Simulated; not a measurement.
# Ba: from a guess to a relaxed structure

Aim: relax a trial structure of Ba and see where it ends.

Method: DFT PBE, scalar-relativistic, plane waves, PAW.

## Step 1: The structure to begin with

Symmetry: Pmmm, No. 47, orthorhombic system. Conventional cell: a = 3.250 Å, b = 3.754 Å, c = 14.000 Å, α = 90.00°, β = 90.00°, γ = 90.00°. Around Ba (site symmetry mmm) lie 2 Ba at 3.25 Å.

Structure file:

```cif
data_structure
_symmetry_space_group_name_H-M 'P 1'
_symmetry_Int_Tables_number 1
_cell_length_a 3.2500
_cell_length_b 3.7544
_cell_length_c 14.0000
_cell_angle_alpha 90.000
_cell_angle_beta 90.000
_cell_angle_gamma 90.000
_cell_volume 170.83
loop_
_atom_site_label
_atom_site_type_symbol
_atom_site_fract_x
_atom_site_fract_y
_atom_site_fract_z
_atom_site_occupancy
Ba1 Ba 0.00000 0.00000 0.50000 1
```

Recipe of the guess: random sheet by layer group and Wyckoff sites. The dimensions are guesses.

It is a sheet, periodic along a and b, with vacuum along c; volumes and pressures of the box carry no meaning, and space groups named for it are those of the box.

## Step 2: Probe: one point on a coarse mesh

Contents of input.yaml:

```yaml
crystal:
  lattice:
    - [3.249984, 0.0, 0.0]
    - [0.0, 3.754422, 0.0]
    - [0.0, 0.0, 14.0]
  atoms:
    - { symbol: Ba, position: [0.0, 0.0, 0.5] }
  periodic: [true, true, false]
basis:
  ecutwfc: 420
kpoints:
  mp_grid: { grid: [6, 4, 1] }
hamiltonian:
  xc: pbe
scf:
  occupations: { method: gaussian, width: 0.1 }
  lower_state_search: "off"
output:
  forces: true
  stress: true
  eigenvalues: true
```

Started as:

```console
dft run input.yaml --threads 1 --pin off --max-ram 2048MiB --backend cpu --events-out ev --progress --plain --runs-dir out
```

The program printed:

```text
[... 31 lines left out ...]
SCF 1 converged in 7 iterations: F = -5948.283603 eV  dr2 = 9.23e-8
SCF converged after 7 iterations
Free energy (F): -5948.283603 eV
Harris-Foulkes:  -5948.283602 eV  (|F-HF|=4.63e-7)
Internal energy: -5948.259908 eV  (E = F + TS)
E sigma→0 (E₀):  -5948.271755 eV
Entropy (-TS):   -0.023695 eV (-23.695 meV/atom)
Fermi energy:    -2.868250 eV
--- Per-component energies (eV) ---
  E_band       = -172.223935
  E_kinetic    = 169.549522
  E_local      = -4145.047482  (includes V_loc(G=0)·N_el)
  E_nonlocal   = 57.797429
  E_hartree    = 1958.166742
  E_xc         = -167.387555
  E_vxc        = -134.890089  (∫ρ·V_xc dr)
  E_paw        = -5226.110970  (= ΣΔE_a)
  E_vpaw       = -35.964079  (= ΣTr[D̂ρ^β])
  E_aug_tail   = -0.000002  (compensation charges beyond the density's cutoff)
  E_ewald      = 1404.772408
  E_smearing   = -0.023695  (= −TS)
  E_closure    = -0.000000  (closes the sum)
  Σ components = -5948.283603   (vs F -5948.283603, Δ=0.00e0)
--- Forces (eV/Å), atoms counted from 1 ---
  atom   1  Ba    -0.00000000     0.00000000     0.00000000
  max |Σ_I F_I| component: 7.89e-31 eV/Å
--- 2D stress c σ (N/m, compression-positive) ---
        3.702386       0.000000       0.000000
        0.000000       0.886976       0.000000
        0.000000       0.000000       0.000000
  P = ½ c Tr σ = 2.2947 N/m
--- Band table (eV; the first three rows and the last of 12) ---
  k-point 0: bands = ["-32.0065", "-17.3100", "-16.5536", "-15.6631", "-4.6124", "-2.9727", "-2.6209", "-2.2005", "-0.0936"]
  k-point 1: bands = ["-31.9548", "-17.2398", "-17.1323", "-15.6201", "-3.5397", "-2.5386", "-2.5153", "-1.5435", "-0.3041"]
  k-point 2: bands = ["-31.9020", "-17.6409", "-17.1674", "-15.5764", "-3.1624", "-2.7152", "-1.4879", "-0.9492", "0.5108"]
  k-point 11: bands = ["-31.4723", "-18.3671", "-17.1446", "-16.7483", "-4.3341", "-2.4708", "-1.1770", "0.6289", "1.2969"]
```

Wall time 3.2 s (1 thread of Arm Neoverse V1, shared host); peak memory 0.4 GiB.

From the probe: largest force 0.00 eV/Å, gap on this mesh none (metal). A cheap, loose relaxation comes first.

## Step 3: Rough relaxation on the coarse mesh

Edit input.yaml of step 2 so:

```diff
@@ -21 +21,6 @@
   eigenvalues: true
+relax:
+  adjacent_minimum: "off"
+  f_tol: 0.04
+  max_steps: 70
+  cell: { stress_2d_tol: 0.16 }
```

Started as:

```console
dft run input.yaml --threads 1 --pin off --max-ram 2048MiB --backend cpu --events-out ev --progress --plain --runs-dir out
```

The program printed:

```text
Warning: crystal.periodic: the lattice vector that does not repeat stood 0.000° off the slab's normal, 14.000 Å along it as the deck builds it. The run solves the slab on a vector along the normal, 23.800 Å long, with every atom where it was (on the deck's vector they left 14.00 Å outside them, and the widest stretch free of ions among them is 0.00 Å). A fractional position that the run reports is one of the run's cell, which starts as this one, and not of the deck's: it goes into a deck with that cell's vectors. The slab on that cell runs as it stands in a deck that lists each atom with its symbol and moment, types crystal.periodic and leaves out crystal.checkpoint, crystal.saddle_side, crystal.structure_sha256, crystal.space_group, crystal.setting, crystal.reduce_to_primitive, crystal.supercell, crystal.defects and each atom's wyckoff. Where those keys changed the vectors of the plane, lay the indices of each lattice_plane and lattice_line anew on these rows. Along the normal they count this vector already. An outside_sphere can name other atoms there (type this run's as sites). In the order of the run's atom list the slab is: crystal.lattice: [[3.249984, 0.0, 0.0], [0.0, 3.754422, 0.0], [0.0, 0.0, 23.8]]; position: [0.0, 0.0, 0.29411764705882354];
Warning: RAYON_NUM_THREADS=1 ignored (pool sized by the plan → 1); use --threads N
crystal.periodic: the lattice vector that does not repeat stood 0.000° off the slab's normal, 14.000 Å along it as the deck builds it. The run solves the slab on a vector along the normal, 23.800 Å long, with every atom where it was (on the deck's vector they left 14.00 Å outside them, and the widest stretch free of ions among them is 0.00 Å). A fractional position that the run reports is one of the run's cell, which starts as this one, and not of the deck's: it goes into a deck with that cell's vectors. The slab on that cell runs as it stands in a deck that lists each atom with its symbol and moment, types crystal.periodic and leaves out crystal.checkpoint, crystal.saddle_side, crystal.structure_sha256, crystal.space_group, crystal.setting, crystal.reduce_to_primitive, crystal.supercell, crystal.defects and each atom's wyckoff. Where those keys changed the vectors of the plane, lay the indices of each lattice_plane and lattice_line anew on these rows. Along the normal they count this vector already. An outside_sphere can name other atoms there (type this run's as sites). In the order of the run's atom list the slab is: crystal.lattice: [[3.249984, 0.0, 0.0], [0.0, 3.754422, 0.0], [0.0, 0.0, 23.8]]; position: [0.0, 0.0, 0.29411764705882354];
Engine: dft, aarch64-unknown-linux-gnu
Pseudopotentials: kind: paw
Pseudopotential: Ba, paw, valence charge 10, recommended cutoff 420 eV (normal), Ba.paw
Functional definition: PBE
  parameter kappa = 0.804
  parameter beta = 0.06672455060314922
  exchange = pbe_x(kappa = kappa, mu = beta*pi^2/3)
  correlation = pbe_c(beta = beta)
Crystal: 1 atoms, lattice volume = 290.403 Å³
Basis set: ecut = 420 eV, 5733 PW (Γ), exchange–correlation on 48×54×320 points (8 copies of the dense FFT grid, shifted against one another)
Bands: 9, of which v1, the nominal top of the filled ones, is band 5 counted from 1 (4 counted from 0)
Symmetry: 8 space group operations
Space group: Pmmm (ITA 47), of the structure as read, at distance tolerance 6.6e-5 Å
k-points: 12 of 24
Non-local potential: Ba, projectors of the file, l = 0: 3, l = 1: 2, l = 2: 2, l = 3: 2
PAW form: soft (Blöchl's): semilocal exchange-correlation on the pseudo side does not see the compensation charge
PAW one-centre angular grid: Ba, 194 points (default); XC on 64 Gauss nodes
Initial density: superposition of atomic densities (neutral atoms: chi_scale 0, normalization atom), corrected by the library's trained network
Initial wavefunctions: pseudopotential atomic-orbital guess
Functional: x = pbe(κ = 0.804, μ = 0.2195149727645171), c = pbe(β = 0.06672455060314922)
SCF iter   1: F=—  HF=-5948.282540 eV  |F-HF|=—  |Δ(HF+E_count)|=         —  Δρ=1.59e-3  dr2=1.84e-2  ethr=1.77e-3  ⟨swp⟩=17.2  Hψ=1755  notcnv=0
preconditioner: auto → LDOS  [metal: Δε(μ)=0.025 eV  Ē_g=2.209 eV  σ=0.100 eV  W_gap=0.14  n_scr=10 (ndim 8)  ℏωp=3.1 eV  f_vac=0.726  D(μ)=4.67/eV (n_scr^D=18)  β→1.0]
SCF iter   2: F=—  HF=-5948.281676 eV  |F-HF|=—  |Δ(HF+E_count)|=   8.64e-4  Δρ=8.29e-4  dr2=2.67e-3  ethr=1.84e-4  ⟨swp⟩=3.5  Hψ=340  notcnv=0
SCF iter   3: F=—  HF=-5948.283190 eV  |F-HF|=—  |Δ(HF+E_count)|=   1.51e-3  Δρ=3.56e-4  dr2=8.36e-4  ethr=2.67e-5  ⟨swp⟩=3.3  Hψ=248  notcnv=0
SCF iter   4: F=—  HF=-5948.283493 eV  |F-HF|=—  |Δ(HF+E_count)|=   3.03e-4  Δρ=1.14e-4  dr2=3.78e-5  ethr=8.36e-6  ⟨swp⟩=2.7  Hψ=160  notcnv=0
SCF iter   5: F=—  HF=-5948.283589 eV  |F-HF|=—  |Δ(HF+E_count)|=   9.54e-5  Δρ=4.48e-5  dr2=5.78e-6  ethr=3.78e-7  ⟨swp⟩=3.2  Hψ=191  notcnv=0
SCF iter   6: F=—  HF=-5948.283600 eV  |F-HF|=—  |Δ(HF+E_count)|=   1.16e-5  Δρ=2.01e-5  dr2=1.00e-6  ethr=5.78e-8  ⟨swp⟩=2.9  Hψ=183  notcnv=0
SCF iter   7: F=-5948.283603 eV  HF=-5948.283602 eV  |F-HF|=4.63e-7  |Δ(HF+E_count)|=   2.00e-6  Δρ=6.75e-6  dr2=9.23e-8  ethr=1.00e-9  ⟨swp⟩=8.8  Hψ=905  notcnv=0
SCF 1 converged in 7 iterations: F = -5948.283603 eV  dr2 = 9.23e-8
relax step   1: F+E_penalty+E_count = -5948.28360293 eV  Δ(F+E_penalty+E_count) = +0.000e0 eV  max|allowed force component| = 0.000e0 eV/Å  Δτ_max = 0.0000 Å  P = +2.295 N/m  Ω = 290.403 Å³  fix = [c, alpha, beta]  reactions: c +0.000 N/m  (7 SCF iters, dr2 threshold 1.00e-7 eV, accepted)
Crystal: 1 atoms, lattice volume = 305.489 Å³
Basis set: ecut = 420 eV, 6005 PW (Γ), exchange–correlation on 48×54×320 points (8 copies of the dense FFT grid, shifted against one another)
Initial density: handed on by an earlier stage of this run
Initial wavefunctions: those handed on with the density
iter 1 solved again at ethr=9.53e-5 eV; its pass at ethr=3.10e-3 eV (dr2=9.53e-3 eV) is discarded
SCF iter   1: F=—  HF=-5948.394669 eV  |F-HF|=—  |Δ(HF+E_count)|=         —  Δρ=1.13e-3  dr2=1.01e-2  ethr=9.53e-5  ⟨swp⟩=2.2  Hψ=1555  notcnv=0
preconditioner: auto → LDOS  [metal: Δε(μ)=0.012 eV  Ē_g=2.073 eV  σ=0.100 eV  W_gap=0.07  n_scr=10 (ndim 8)  ℏωp=3.0 eV  f_vac=0.723  D(μ)=5.22/eV (n_scr^D=22)  β→1.0]
SCF iter   2: F=—  HF=-5948.391005 eV  |F-HF|=—  |Δ(HF+E_count)|=   3.66e-3  Δρ=5.60e-4  dr2=9.42e-4  ethr=9.53e-5  ⟨swp⟩=2.9  Hψ=189  notcnv=0
SCF iter   3: F=—  HF=-5948.392411 eV  |F-HF|=—  |Δ(HF+E_count)|=   1.41e-3  Δρ=2.72e-4  dr2=6.04e-4  ethr=9.42e-6  ⟨swp⟩=3.0  Hψ=206  notcnv=0
SCF iter   4: F=—  HF=-5948.392614 eV  |F-HF|=—  |Δ(HF+E_count)|=   2.03e-4  Δρ=9.52e-5  dr2=2.04e-5  ethr=6.04e-6  ⟨swp⟩=2.1  Hψ=137  notcnv=0
SCF iter   5: F=—  HF=-5948.392678 eV  |F-HF|=—  |Δ(HF+E_count)|=   6.33e-5  Δρ=3.85e-5  dr2=4.55e-6  ethr=2.04e-7  ⟨swp⟩=2.8  Hψ=195  notcnv=0
SCF iter   6: F=—  HF=-5948.392686 eV  |F-HF|=—  |Δ(HF+E_count)|=   8.35e-6  Δρ=1.24e-5  dr2=4.08e-7  ethr=4.55e-8  ⟨swp⟩=2.9  Hψ=180  notcnv=0
SCF iter   7: F=-5948.392687 eV  HF=-5948.392687 eV  |F-HF|=1.04e-7  |Δ(HF+E_count)|=   1.09e-6  Δρ=4.27e-6  dr2=5.67e-8  ethr=1.00e-9  ⟨swp⟩=11.6  Hψ=869  notcnv=0
SCF 2 converged in 7 iterations: F = -5948.392687 eV  dr2 = 5.67e-8
relax step   2: F+E_penalty+E_count = -5948.39268727 eV  Δ(F+E_penalty+E_count) = -1.091e-1 eV  max|allowed force component| = 0.000e0 eV/Å  Δτ_max = 0.0000 Å  P = +1.869 N/m  Ω = 305.489 Å³  energy of the carried Pulay correction = -2.045e-5 eV  fix = [c, alpha, beta]  reactions: c +0.000 N/m  (7 SCF iters, dr2 threshold 1.00e-7 eV, accepted)
Crystal: 1 atoms, lattice volume = 324.601 Å³
Basis set: ecut = 420 eV, 6353 PW (Γ), exchange–correlation on 48×54×320 points (8 copies of the dense FFT grid, shifted against one another)
iter 1 solved again at ethr=8.56e-5 eV; its pass at ethr=3.10e-3 eV (dr2=8.56e-3 eV) is discarded
SCF iter   1: F=—  HF=-5948.497236 eV  |F-HF|=—  |Δ(HF+E_count)|=         —  Δρ=1.09e-3  dr2=8.95e-3  ethr=8.56e-5  ⟨swp⟩=2.2  Hψ=1564  notcnv=0
preconditioner: auto → LDOS  [metal: Δε(μ)=0.021 eV  Ē_g=1.989 eV  σ=0.100 eV  W_gap=0.12  n_scr=10 (ndim 8)  ℏωp=2.9 eV  f_vac=0.722  D(μ)=4.96/eV (n_scr^D=18)  β→1.0]
SCF iter   2: F=—  HF=-5948.494752 eV  |F-HF|=—  |Δ(HF+E_count)|=   2.48e-3  Δρ=4.72e-4  dr2=1.13e-3  ethr=8.56e-5  ⟨swp⟩=2.8  Hψ=187  notcnv=0
SCF iter   3: F=—  HF=-5948.495647 eV  |F-HF|=—  |Δ(HF+E_count)|=   8.95e-4  Δρ=2.35e-4  dr2=4.78e-4  ethr=1.13e-5  ⟨swp⟩=2.8  Hψ=189  notcnv=0
SCF iter   4: F=—  HF=-5948.495833 eV  |F-HF|=—  |Δ(HF+E_count)|=   1.86e-4  Δρ=7.97e-5  dr2=2.23e-5  ethr=4.78e-6  ⟨swp⟩=2.4  Hψ=155  notcnv=0
SCF iter   5: F=—  HF=-5948.495875 eV  |F-HF|=—  |Δ(HF+E_count)|=   4.19e-5  Δρ=2.36e-5  dr2=2.26e-6  ethr=2.23e-7  ⟨swp⟩=2.6  Hψ=176  notcnv=0
SCF iter   6: F=—  HF=-5948.495879 eV  |F-HF|=—  |Δ(HF+E_count)|=   4.10e-6  Δρ=7.79e-6  dr2=1.92e-7  ethr=2.26e-8  ⟨swp⟩=2.8  Hψ=191  notcnv=0
iter 7 did not close the SCF: its close was put off until two iterations running show no level that it waits for move by more than its bar (scf_convergence_deferred on its scf_iter line)
SCF iter   7: F=-5948.495880 eV  HF=-5948.495880 eV  |F-HF|=9.25e-8  |Δ(HF+E_count)|=   6.19e-7  Δρ=2.84e-6  dr2=2.63e-8  ethr=1.00e-9  ⟨swp⟩=11.2  Hψ=855  notcnv=0
SCF iter   8: F=-5948.495880 eV  HF=-5948.495880 eV  |F-HF|=3.38e-9  |Δ(HF+E_count)|=   9.74e-8  Δρ=6.42e-7  dr2=1.82e-9  ethr=2.63e-10  ⟨swp⟩=3.2  Hψ=438  notcnv=0
SCF 3 converged in 8 iterations: F = -5948.495880 eV  dr2 = 1.82e-9
relax step   3: F+E_penalty+E_count = -5948.49587992 eV  Δ(F+E_penalty+E_count) = -1.032e-1 eV  max|allowed force component| = 0.000e0 eV/Å  Δτ_max = 0.0000 Å  P = +1.426 N/m  Ω = 324.601 Å³  energy of the carried Pulay correction = -4.498e-5 eV  fix = [c, alpha, beta]  reactions: c +0.000 N/m  (8 SCF iters, dr2 threshold 1.00e-7 eV, accepted)
[... 12 lines left out ...]
relax step   4: F+E_penalty+E_count = -5948.57232107 eV  Δ(F+E_penalty+E_count) = -7.644e-2 eV  max|allowed force component| = 0.000e0 eV/Å  Δτ_max = 0.0000 Å  P = +0.931 N/m  Ω = 345.441 Å³  energy of the carried Pulay correction = -7.007e-5 eV  fix = [c, alpha, beta]  reactions: c +0.000 N/m  (7 SCF iters, dr2 threshold 1.00e-7 eV, accepted)
[... 11 lines left out ...]
relax step   5: F+E_penalty+E_count = -5948.62177296 eV  Δ(F+E_penalty+E_count) = -4.945e-2 eV  max|allowed force component| = 0.000e0 eV/Å  Δτ_max = 0.0000 Å  P = +0.512 N/m  Ω = 368.608 Å³  energy of the carried Pulay correction = -9.620e-5 eV  fix = [c, alpha, beta]  reactions: c +0.000 N/m  (6 SCF iters, dr2 threshold 1.00e-7 eV, accepted)
[... 12 lines left out ...]
relax step   6: F+E_penalty+E_count = -5948.64784014 eV  Δ(F+E_penalty+E_count) = -2.607e-2 eV  max|allowed force component| = 0.000e0 eV/Å  Δτ_max = 0.0000 Å  P = +0.163 N/m  Ω = 389.268 Å³  energy of the carried Pulay correction = -1.175e-4 eV  fix = [c, alpha, beta]  reactions: c +0.000 N/m  (6 SCF iters, dr2 threshold 1.00e-7 eV, accepted)
[... 11 lines left out ...]
relax step   7: F+E_penalty+E_count = -5948.65046701 eV  Δ(F+E_penalty+E_count) = -2.627e-3 eV  max|allowed force component| = 0.000e0 eV/Å  Δτ_max = 0.0000 Å  P = -0.046 N/m  Ω = 400.751 Å³  energy of the carried Pulay correction = -1.281e-4 eV  fix = [c, alpha, beta]  reactions: c +0.000 N/m  (6 SCF iters, dr2 threshold 1.00e-7 eV, accepted)
Basis set: ecut = 420 eV, 7831 PW (Γ), exchange–correlation on 60×60×320 points (8 copies of the dense FFT grid, shifted against one another)
Initial wavefunctions: pseudopotential atomic-orbital guess (no wavefunctions were taken with the density)
iter 1 solved again at ethr=1.35e-5 eV; its pass at ethr=3.10e-3 eV (dr2=1.35e-3 eV) is discarded
SCF iter   1: F=—  HF=-5948.660271 eV  |F-HF|=—  |Δ(HF+E_count)|=         —  Δρ=2.43e-4  dr2=3.87e-5  ethr=1.35e-5  ⟨swp⟩=3.2  Hψ=1830  notcnv=0
eigensolver tolerance schedule: the retry pair's looser diagonalisation over-reported the residual by 33.82 of it (diagonalisation noise at 0.17 of the residual, at the tolerance the schedule requests for it); recorded, not acted on — ethr = c·dr2/N_el stays at c = 1.0e-1
preconditioner: auto → LDOS  [insulator: Δε(μ)=0.107 eV  Ē_g=1.798 eV  σ=0.100 eV  W_gap=0.55  n_scr=10 (ndim 8)  ℏωp=2.6 eV  f_vac=0.715  D(μ)=2.57/eV (n_scr^D=8)  ε∞_Penn≈3.1  β→1.0]
SCF iter   2: F=—  HF=-5948.660365 eV  |F-HF|=—  |Δ(HF+E_count)|=   9.37e-5  Δρ=1.46e-5  dr2=6.70e-7  ethr=3.87e-7  ⟨swp⟩=3.1  Hψ=209  notcnv=0
SCF iter   3: F=—  HF=-5948.660390 eV  |F-HF|=—  |Δ(HF+E_count)|=   2.53e-5  Δρ=3.33e-6  dr2=4.94e-8  ethr=6.70e-9  ⟨swp⟩=3.2  Hψ=205  notcnv=0
SCF iter   4: F=—  HF=-5948.660390 eV  |F-HF|=—  |Δ(HF+E_count)|=   7.35e-8  Δρ=6.19e-7  dr2=1.39e-9  ethr=4.94e-10  ⟨swp⟩=2.7  Hψ=201  notcnv=0
SCF iter   5: F=—  HF=-5948.660390 eV  |F-HF|=—  |Δ(HF+E_count)|=   7.74e-9  Δρ=1.92e-7  dr2=2.22e-10  ethr=1.02e-12  ⟨swp⟩=11.3  Hψ=778  notcnv=0
SCF iter   6: F=-5948.660390 eV  HF=-5948.660390 eV  |F-HF|=2.01e-10  |Δ(HF+E_count)|=  7.11e-10  Δρ=4.83e-8  dr2=1.61e-11  ethr=1.02e-12  ⟨swp⟩=5.8  Hψ=384  notcnv=0
SCF 8 converged in 6 iterations: F = -5948.660390 eV  dr2 = 1.61e-11
relax step   8: F+E_penalty+E_count = -5948.66039021 eV  Δ(F+E_penalty+E_count) = -9.923e-3 eV  max|allowed force component| = 0.000e0 eV/Å  Δτ_max = 0.0000 Å  P = +0.060 N/m  Ω = 400.751 Å³  fix = [c, alpha, beta]  reactions: c +0.000 N/m  stress off target by 7.33e-2 N/m on what of the cell is left free  SCF on the basis re-selected at this cell (its energy is not comparable with the rows above)  (6 SCF iters)
basis re-selected at this cell: Δ(F+E_penalty+E_count) = -9.923e-3 eV, ΔP = +0.106 N/m vs the last step (what re-selecting the basis moved, of the pressure what is left beyond the Pulay correction that the steps carried, after the strain that the cell walked since its last selection, with what the two solves' SCF thresholds leave and, on support functions, any second-order correction that the steps lacked; it is no measure of the basis error at this ecutwfc). The dense FFT grid was sized anew with the basis: this SCF ran on 30×30×160 points, the steps before it on 24×27×160, so part of this shift can come from that change (see relax.cell in the input reference). This SCF's stress stands 7.33e-2 N/m from its target on what of the cell is left free (relax.cell.stress_2d_tol is 1.60e-1 N/m) and its largest allowed force component is 0.00e0 eV/Å (relax.f_tol is 4.00e-2 eV/Å): within both
SCF converged after 6 iterations
Free energy (F): -5948.660390 eV
Harris-Foulkes:  -5948.660390 eV  (|F-HF|=2.01e-10)
Internal energy: -5948.647537 eV  (E = F + TS)
E sigma→0 (E₀):  -5948.653964 eV
Entropy (-TS):   -0.012853 eV (-12.853 meV/atom)
Fermi energy:    -2.360573 eV
--- Per-component energies (eV) ---
  E_band       = -172.638385
  E_kinetic    = 165.873694
  E_local      = -3161.278344  (includes V_loc(G=0)·N_el)
  E_nonlocal   = 57.144450
  E_hartree    = 1466.975889
  E_xc         = -165.760101
  E_vxc        = -132.562150  (∫ρ·V_xc dr)
  E_paw        = -5225.831574  (= ΣΔE_a)
  E_vpaw       = -35.767810  (= ΣTr[D̂ρ^β])
  E_aug_tail   = -0.000002  (compensation charges beyond the density's cutoff)
  E_ewald      = 914.228451
  E_smearing   = -0.012853  (= −TS)
  E_closure    = -0.000000  (closes the sum)
  Σ components = -5948.660390   (vs F -5948.660390, Δ=0.00e0)
--- Forces (eV/Å), atoms counted from 1 ---
  atom   1  Ba    -0.00000000     0.00000000     0.00000000
  max |Σ_I F_I| component: 4.93e-32 eV/Å
--- 2D stress c σ (N/m, compression-positive) ---
        0.046303       0.000000       0.000000
        0.000000       0.073283       0.000000
        0.000000       0.000000       0.000000
  P = ½ c Tr σ = 0.0598 N/m
--- Band table (eV; the first three rows and the last of 12) ---
  k-point 0: bands = ["-31.9717", "-17.2966", "-16.8331", "-16.7931", "-4.4308", "-2.3033", "-2.0590", "-2.0136", "-0.0092"]
  k-point 1: bands = ["-31.9516", "-17.2659", "-17.0699", "-16.8083", "-3.6471", "-2.1402", "-1.8206", "-1.3561", "-0.2465"]
  k-point 2: bands = ["-31.9314", "-17.3271", "-17.2349", "-16.7833", "-2.6034", "-2.4507", "-1.3787", "-1.0751", "-0.0990"]
  k-point 11: bands = ["-31.8990", "-17.2638", "-17.2259", "-17.1862", "-3.0743", "-1.6281", "-1.5337", "-0.3746", "0.9706"]
--- Relaxed structure (7 steps of the walk, 7 accepted, 1 SCFs on fresh bases) ---
  F+E_penalty+E_count = -5948.66039021 eV   max|allowed force component| = 0.000e0 eV/Å   (the final SCF, on the basis selected at the relaxed cell)
  cell:  # Å, volume = 400.7510 Å³
    - [4.137287405111255, 0.0, 0.0]
    - [0.0, 4.069883024592966, 0.0]
    - [0.0, 0.0, 23.8]
  atoms:
    - { symbol: Ba, position: [0.0, 0.0, 0.2941176470588235] }
```

Wall time 27 s (1 thread of Arm Neoverse V1, shared host); peak memory 0.47 GiB.

Relaxation path:

```
step  energy from step 1 (eV/cell)  largest force component (eV/Å)  area (Å²)
   1                        0.0000                          0.0000     12.202
   2                       -0.1091                          0.0000     12.836
   3                       -0.2123                          0.0000     13.639
   4                       -0.2887                          0.0000     14.514
   5                       -0.3382                          0.0000     15.488
   6                       -0.3642                          0.0000     16.356
   7                       -0.3669                          0.0000     16.838
   8                       -0.3768                          0.0000     16.838
```

Step 1 is the start. The plane-wave basis is chosen anew at step 8, where the geometry repeats and the energy can jump. The program itself set the box along c to 23.8 Å, to cut off the images.

```
                                               before          after
                                 a (Å)          3.250          4.137
                                 b (Å)          3.754          4.070
                                 γ (°)           90.0           90.0
                        area (Å²/atom)          12.20          16.84
thickness between outermost nuclei (Å)           0.00           0.00
                 shortest distance (Å)          3.250          4.070
                           layer group  pmmm (No. 37)  pmmm (No. 37)
```

(Continued in part 2 of 2.)
